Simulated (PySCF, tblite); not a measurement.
# C₇H₁₁BrN₂: geometry, infrared bands and NMR shifts

Aim: predict the infrared bands and NMR shifts of C₇H₁₁BrN₂ (`CC[C@@H](C)n1nccc1Br`).

Programs: tblite 0.8.0 and PySCF 2.14.0, with density-fitted response routines of our own. Each step states its level of theory. These are calculated values for one molecule in the gas phase, unless marked as measured. Atoms count from 0, in the outputs and in this text.

### Step 1. The starting structure

21 atoms, charge 0, multiplicity 1; geometry from: force field or distance geometry start.

Bonds of the start (Å): C0–C1 1.53, C1–C2 1.56, C2–C3 1.53, C2–N4 1.45, N4–N5 1.36, N5–C6 1.34, C6–C7 1.41, C7–C8 1.38, C8–Br9 1.90, C8–N4 1.37, C0–H10 1.09, C0–H11 1.11, C0–H12 1.09, C1–H13 1.09, C1–H14 1.09, C2–H15 1.10, C3–H16 1.10, C3–H17 1.08, C3–H18 1.10, C6–H19 1.08, C7–H20 1.07.

### Step 2. Optimising the geometry with GFN2-xTB

Job settings and geometry (Å):

```
{"job": {"kind": "relax", "xc": "GFN2-xTB", "basis": "xTB"}, "charge": 0, "multiplicity": 1}
C     -2.005700     0.627700     1.093500
C     -1.727000    -0.042300    -0.248500
C     -0.377000    -0.816800    -0.239500
C     -0.227500    -1.614500    -1.541700
N      0.762400     0.062000    -0.032900
N      1.008400     1.051400    -0.934700
C      2.111000     1.647000    -0.457400
C      2.576800     1.053400     0.738000
C      1.685900     0.028000     0.975500
Br     1.763100    -1.154700     2.461400
H     -2.012300    -0.098000     1.911200
H     -3.005500     1.099300     1.068700
H     -1.284300     1.410700     1.328800
H     -2.534700    -0.748100    -0.455400
H     -1.741400     0.716600    -1.032400
H     -0.404100    -1.525900     0.600100
H     -1.036700    -2.347400    -1.632700
H     -0.241100    -0.982600    -2.418800
H      0.720800    -2.168200    -1.529300
H      2.533500     2.486800    -0.985400
H      3.426600     1.332500     1.330900
```

Command:

```
$ OMP_NUM_THREADS=1 python probes_run.py task.json out
```

This one command runs all jobs of the session in turn.

The log of the run:

```text
step      E/eV     max force
  0    -830.68595    2.622
  1    -830.77956    0.655
  2    -830.80346    0.543
  3    -830.81436    0.391
  4    -830.82273    0.261
  5    -830.83081    0.336
  6    -830.83951    0.453
  7    -830.84903    0.427
  8    -830.85527    0.258
  9    -830.85892    0.152
 10    -830.86100    0.118
 11    -830.86205    0.083
 12    -830.86272    0.062
 13    -830.86321    0.080
 14    -830.86371    0.082
 15    -830.86434    0.064
 16    -830.86494    0.068
 17    -830.86542    0.062
 18    -830.86585    0.067
 19    -830.86640    0.070
 20    -830.86716    0.079
 21    -830.86803    0.088
 22    -830.86867    0.058
 23    -830.86899    0.037
 24    -830.86917    0.027
 25    -830.86930    0.026
 26    -830.86942    0.019
 27    -830.86951    0.021
 28    -830.86960    0.020
 29    -830.86967    0.021
 30    -830.86975    0.022
 31    -830.86983    0.020
 32    -830.86991    0.019
 33    -830.87001    0.026
 34    -830.87014    0.029
 35    -830.87030    0.032
 36    -830.87048    0.027
 37    -830.87063    0.033
 38    -830.87078    0.035
 39    -830.87093    0.032
 40    -830.87107    0.029
 41    -830.87118    0.021
 42    -830.87126    0.019
 43    -830.87134    0.020
 44    -830.87144    0.024
 45    -830.87151    0.020
 46    -830.87155    0.015
 47    -830.87159    0.018
 48    -830.87163    0.023
 49    -830.87168    0.021
 50    -830.87172    0.015
 51    -830.87174    0.009
```

Along the way: (not every step is listed)

```tsv
step	energy from step 0 (eV)	largest force (eV/Å)
0	0.0000	2.6216
1	-0.0936	0.6547
2	-0.1175	0.5428
3	-0.1284	0.3913
4	-0.1368	0.2607
5	-0.1449	0.3355
6	-0.1536	0.4531
7	-0.1631	0.4271
8	-0.1693	0.2584
11	-0.1761	0.0835
14	-0.1778	0.0815
17	-0.1795	0.0618
20	-0.1812	0.0787
23	-0.1830	0.0369
26	-0.1835	0.0194
29	-0.1837	0.0214
32	-0.1840	0.0192
35	-0.1843	0.0324
38	-0.1848	0.0347
41	-0.1852	0.0211
44	-0.1855	0.0242
46	-0.1856	0.0154
47	-0.1856	0.0184
48	-0.1857	0.0226
49	-0.1857	0.0210
50	-0.1858	0.0148
51	-0.1858	0.0092
```

Close pairs (by a distance rule), those that changed most:

```tsv
bond	before (Å)	after (Å)	change (Å)
N4–N5	1.361	1.327	-0.034
C8–Br9	1.901	1.875	-0.025
C1–C2	1.556	1.532	-0.024
N5–C6	1.341	1.319	-0.022
N4–C8	1.368	1.349	-0.019
C0–H11	1.106	1.087	-0.019
C6–C7	1.414	1.398	-0.016
C3–H18	1.098	1.088	-0.010
```

The final coordinates are the input of the step that follows.

### Step 3. Vibrational analysis with GFN2-xTB

Job settings and geometry (Å):

```
{"job": {"kind": "ir", "xc": "GFN2-xTB", "basis": "xTB"}, "charge": 0, "multiplicity": 1}
C     -1.953957     0.631455     1.109914
C     -1.696518    -0.045902    -0.230945
C     -0.396672    -0.857023    -0.223675
C     -0.199019    -1.625233    -1.528330
N      0.723806     0.035735    -0.030040
N      0.970179     1.004700    -0.902520
C      2.041477     1.643764    -0.472823
C      2.517850     1.083773     0.716258
C      1.636796     0.052186     0.962611
Br     1.617199    -1.166788     2.387452
H     -2.011343    -0.104234     1.910073
H     -2.891335     1.180853     1.081667
H     -1.157751     1.334921     1.344686
H     -2.521051    -0.719319    -0.468547
H     -1.625358     0.706488    -1.017794
H     -0.408314    -1.556017     0.619625
H     -1.032614    -2.301417    -1.694818
H     -0.134820    -0.924207    -2.356353
H      0.719673    -2.206809    -1.490754
H      2.431214     2.476518    -1.022650
H      3.361637     1.373498     1.306492
```

The log of the run:

```text
mode    cm-1     km/mol
  1      16.5      0.01
  2      72.2      0.07
  3     122.4      1.00
  4     127.8      0.71
  5     185.7      4.04
  6     203.0      0.73
  7     219.3      0.54
  8     248.2      0.12
  9     271.9      1.26
 10     340.6      7.62
 11     363.2      1.59
 12     458.2      0.90
 13     514.2      1.36
 14     591.2      3.21
 15     642.3      1.61
 16     674.2      1.23
 17     801.6      9.72
 18     835.5      7.58
 19     845.5      1.63
 20     888.6      9.60
 21     898.2      1.24
 22     972.8     19.68
 23     987.4     15.85
 24    1023.4      9.15
 25    1068.8      2.22
 26    1083.6     10.12
 27    1093.5      0.39
 28    1125.4      2.08
 29    1143.9      1.56
 30    1174.1      0.07
 31    1241.2      1.51
 32    1271.6      3.49
 33    1298.1     11.55
 34    1318.1     45.43
 35    1343.2      5.10
 36    1364.6      5.64
 37    1392.9     66.36
 38    1403.4      7.39
 39    1419.0      3.40
 40    1425.2     14.92
 41    1470.0      0.84
 42    1482.9      5.61
 43    1491.4      4.39
 44    1502.1      7.44
 45    1508.2      6.28
 46    1514.1     27.03
 47    2939.9     28.47
 48    2993.4     20.69
 49    3002.5      9.04
 50    3029.3     41.27
 51    3033.8     38.29
 52    3036.2     35.22
 53    3047.5     28.98
 54    3053.6     20.22
 55    3055.7     14.90
 56    3177.7     18.91
 57    3195.4      7.16
```

Which atoms move in the most intense modes:

```tsv
cm⁻¹	km/mol	atoms
1318	45.4	N4 40 %, H15 25 %
1393	66.4	C7 27 %, C6 24 %, C8 20 %, N5 13 %
1514	27.0	C6 33 %, C8 25 %, C7 17 %, N5 16 %
2940	28.5	H15 92 %
3029	41.3	H10 80 %
3034	38.3	H12 77 %
3036	35.2	H18 90 %
3048	29.0	H11 88 %
```

### Step 4. NMR shieldings: PBE0/pcSseg-1

The job, as its differences from that of step 3:

```diff
@@ -1,2 +1,2 @@
-{"job": {"kind": "ir", "xc": "GFN2-xTB", "basis": "xTB"}, "charge": 0, "multiplicity": 1}
+{"job": {"kind": "nmr", "xc": "PBE0", "basis": "pcSseg-1"}, "charge": 0, "multiplicity": 1}
 C     -1.953957     0.631455     1.109914
```

Method: GIAO PBE0/pcSseg-1 NMR shielding, non-relativistic, gas phase.

The log of the run:

```text
coarse grid: 81024 points
cycle   1  E = -2955.8595934836  dE =  4.639e-01  |g| = 8.688e-01  |ddm| = 4.329e+00
cycle   2  E = -2955.7789241841  dE =  8.067e-02  |g| = 8.937e-01  |ddm| = 1.154e+00
cycle   3  E = -2955.9146740069  dE = -1.357e-01  |g| = 3.381e-01  |ddm| = 9.643e-01
cycle   4  E = -2955.9391939664  dE = -2.452e-02  |g| = 8.686e-02  |ddm| = 3.437e-01
cycle   5  E = -2955.9407592961  dE = -1.565e-03  |g| = 1.345e-02  |ddm| = 8.843e-02
cycle   6  E = -2955.9408013062  dE = -4.201e-05  |g| = 4.754e-03  |ddm| = 1.746e-02
cycle   7  E = -2955.9408060807  dE = -4.774e-06  |g| = 1.397e-03  |ddm| = 4.698e-03
final grid: 172608 points
cycle   8  E = -2955.9409802022  dE =  6.764e-07  |g| = 2.469e-03  |ddm| = 5.223e-03
cycle   9  E = -2955.9409763631  dE =  3.839e-06  |g| = 4.822e-03  |ddm| = 5.805e-03
cycle  10  E = -2955.9409815247  dE = -5.162e-06  |g| = 3.225e-04  |ddm| = 4.017e-03
cycle  11  E = -2955.9409815506  dE = -2.596e-08  |g| = 2.822e-05  |ddm| = 2.953e-04
cycle  12  E = -2955.9409815508  dE = -1.492e-10  |g| = 1.133e-05  |ddm| = 3.410e-05
converged SCF energy = -2955.9409815508

GIAO shielding tensors (ppm)
atom      isotropic    diamagn.    paramagn.     s11        s22        s33       span
  0 C      173.657     247.096     -73.439    160.578    173.301    187.090     26.512
  1 C      152.285     248.277     -95.992    138.629    146.314    171.912     33.282
  2 C      128.731     245.286    -116.555    106.637    133.871    145.684     39.047
  3 C      162.396     245.880     -83.484    145.119    155.633    186.438     41.319
  4 N       20.551     332.520    -311.969    -84.744     28.183    118.214    202.959
  5 N      -72.754     321.669    -394.423   -321.231    -86.832    189.800    511.031
  6 C       43.706     251.759    -208.053    -47.230     39.986    138.362    185.591
  7 C       73.874     261.170    -187.296     -0.870     73.698    148.794    149.664
  8 C       55.472     250.111    -194.639    -20.637     92.299     94.753    115.390
  9 Br    2182.239    3122.401    -940.162   1603.404   2082.442   2860.871   1257.467
 10 H       30.954      30.116       0.838     26.272     29.998     36.594     10.321
 11 H       30.770      28.149       2.622     25.544     27.473     39.294     13.751
 12 H       31.281      31.308      -0.027     26.218     33.445     34.180      7.961
 13 H       30.218      31.248      -1.030     25.011     29.381     36.263     11.252
 14 H       29.357      31.629      -2.272     25.350     28.611     34.110      8.760
 15 H       27.287      33.047      -5.760     22.344     26.846     32.670     10.326
 16 H       30.594      29.353       1.241     26.377     27.586     37.819     11.441
 17 H       29.612      29.788      -0.176     24.922     28.754     35.160     10.238
 18 H       30.418      29.450       0.967     25.378     29.230     36.645     11.267
 19 H       23.926      30.616      -6.690     21.220     24.624     25.933      4.713
 20 H       25.308      32.506      -7.198     21.709     24.884     29.333      7.624
```

Run time: 79 s. Hardware: 1 thread of Arm Neoverse V1, shared host; peak memory 1.2 GiB.

The references, computed at this level on geometries of the same kind, shield at (ppm): 1H TMS 31.72, 13C TMS 186.9, 15N NH3 267.7, 79Br HBr 2622. Their shielding less the atom's gives the shift. The references are single molecules in the gas phase, so shifts against H2O, NH3, PH3, H3PO4 or CFCl3 are not on the usual liquid scales and can be off by tens of ppm. Atoms listed in one row are averaged.

```tsv
atoms	environment	σ (ppm)	δ (ppm)	δ scaled to CDCl3
C6	aromatic CH next to a ring nitrogen	43.7	143.2	137.9
C8	aromatic carbon bearing bromine	55.5	131.5	111.5
C7	aromatic CH	73.9	113.1	108.4
C2	sp3 CH bonded to N	128.7	58.2	54.9
C1	sp3 CH2	152.3	34.6	31.9
C3	methyl carbon	162.4	24.5	22.0
C0	methyl carbon	173.7	13.3	11.0
H19	hydrogen on an aromatic CH next to a ring nitrogen	23.93	7.79	7.45
H20	hydrogen on an aromatic CH	25.31	6.41	6.15
H15	hydrogen on an sp3 CH bonded to N	27.29	4.43	4.28
H14	hydrogen on an sp3 CH2	29.36	2.36	2.33
H16, H17, H18	hydrogen on a methyl carbon	30.21	1.51	1.53
H13	hydrogen on an sp3 CH2	30.22	1.50	1.52
H10, H11, H12	hydrogen on a methyl carbon	31.00	0.71	0.78
N5	pyridine-type nitrogen of an azole	-72.8	340.5	–
N4	pyrrole-type ring nitrogen	20.6	247.2	–
Br9	bromine bonded to C	2182	440	–
```

The scaled column applies a straight-line fit of computed shieldings to shifts measured in CDCl3, with any fitted terms for Cl, Br or S neighbours (root-mean-square error 0.16 ppm for H, 1.9 ppm for C).

The run also stored atomic charges by several schemes (e):

```tsv
atoms	Mulliken	IAO	Hirshfeld	ESP fit
C0	-0.26	-0.42	-0.12	-0.36
C1	-0.21	-0.26	-0.07	0.25
C2	-0.10	0.00	0.03	-0.07
C3	-0.17	-0.42	-0.12	-0.46
N4	-0.48	0.04	0.05	0.71
N5	-0.22	-0.26	-0.12	-0.48
C6	0.17	-0.07	-0.03	-0.03
C7	-0.27	-0.26	-0.11	-0.20
C8	0.36	-0.04	0.02	-0.37
Br9	-0.08	0.05	0.02	0.03
```

Mayer bond orders: C0–C1 1.06, C1–C2 1.00, C2–C3 1.04, C2–N4 0.87, N4–N5 1.21, N5–C6 1.51, C6–C7 1.35, C7–C8 1.35, C8–Br9 1.02, C8–N4 1.09.

Ring of atoms N4, N5, C6, C7, C8: NICS(0) -12.5, NICS(1) -11.1, NICS(1)zz -28.0 ppm (means of both faces).

The fields below are evaluated on a grid from the run's orbitals.

Frontier orbitals at PBE0/pcSseg-1, with the share of their density that lies nearest to each atom:

```tsv
orbital	energy (eV)	lies on
HOMO	-6.98	N5 26 %; Br9 25 %; C8 23 %
LUMO	0.14	Br9 54 %; C8 33 %
```

ELF in a plane through or near 6 of the atoms.

Ten even steps from '0' (0.00) to '9' (1.00):
```
0000000000000000000000000000
0000000000000000000000000000
0000000000000000000000000000
0000000000000000000000000000
0000000000000241111000000000
0000000000000686575200000000
0000122233100276687200000000
0003998666420012563000000000
0006999768654200342110000000
0005999228488734645897000000
0000256676583753553897000000
0000015641278743530000000000
0000003310044169842000000000
0000000000000163289970000000
0000000000002898599991000000
0000000000005998459950000000
0000000000000563001000000000
0000000000000000000000000000
0000000000000000000000000000
0000000000000000000000000000
```
The map spans 12.7 Å across and 10.5 Å up, centred on the molecule. Atoms in the plane (x, y in Å): C2 (0.7, -0.5), C3 (1.0, -2.0), N4 (-0.7, -0.2), C7 (-2.8, 0.3), H16 (2.0, -2.3), H20 (-3.8, 0.7).

log10 of the density (e/Å³) in the same plane.

Ten even steps from '0' (-4.0) to '9' (0.9):
```
0000000000000000000000000000
0000000000000000000000000000
0000000000000112222110000000
0000000000001233333321000000
0000001111112455555432000000
0000123333333567776543100000
0012344555444567887643100000
0023566666655556776543100000
0024578887776656776554200000
0024578998888877777664210000
0013457787889889876654210000
0002345666678789875543200000
0001234555566678876542100000
0000123333345678987643100000
0000001111235688887643100000
0000000000134677666532000000
0000000000023455444321000000
0000000000012233332110000000
0000000000000011110000000000
0000000000000000000000000000
```
The map spans 12.7 Å across and 10.5 Å up, centred on the molecule. Atoms in the plane (x, y in Å): C2 (0.7, -0.5), C3 (1.0, -2.0), N4 (-0.7, -0.2), C7 (-2.8, 0.3), H16 (2.0, -2.3), H20 (-3.8, 0.7).

On the surface of density 0.002 e/bohr³ the electrostatic potential runs from -1.37 V near N5 to 0.92 V near Br9.

### Step 5. Outcome

| quantity | value |
| --- | --- |
| strongest single infrared mode (GFN2-xTB) | 1393 cm⁻¹, 66 km/mol |
| zero-point energy (GFN2-xTB) | 107.2 kcal/mol |
| 13C shifts against TMS (PBE0/pcSseg-1) | 143.2, 131.5, 113.1, 58.2, 34.6, 24.5, 13.3 ppm |
| 1H shifts against TMS (PBE0/pcSseg-1, means over atoms taken as alike) | 7.79, 6.41, 4.43, 2.36, 1.51, 1.50, 0.71 ppm |
| 15N shifts against NH3 (PBE0/pcSseg-1) | 340.5, 247.2 ppm |
| 79Br shifts against HBr (PBE0/pcSseg-1) | 440 ppm |
| surface potential, least and greatest | -1.37 V and 0.92 V |

**Reading.** Relaxing lowered the energy by 0.186 eV in 51 steps; the close pair that moved most is N4–N5, from 1.361 to 1.327 Å. No mode is imaginary among the 57: a minimum at this level. The strongest single mode, at 1393 cm⁻¹, moves mainly C7, C6 and C8. GFN2-xTB is a fitted tight-binding method: band positions and strengths are rough. Its intensities can rank the bands wrongly. C8 stands next to heavy halogen, whose spin-orbit shielding this run leaves out, so the computed shift lies too far downfield, most of all for carbon beside Br or I. At PBE0/pcSseg-1: The widest tensor belongs to Br9: span 1257 ppm, with a paramagnetic part of -940 ppm. NICS(1)zz of -28 ppm above the planar ring from N4 marks a diatropic (aromatic) ring current. Spin-orbit coupling is left out, which matters for shieldings and couplings at and beside the heavy atoms.
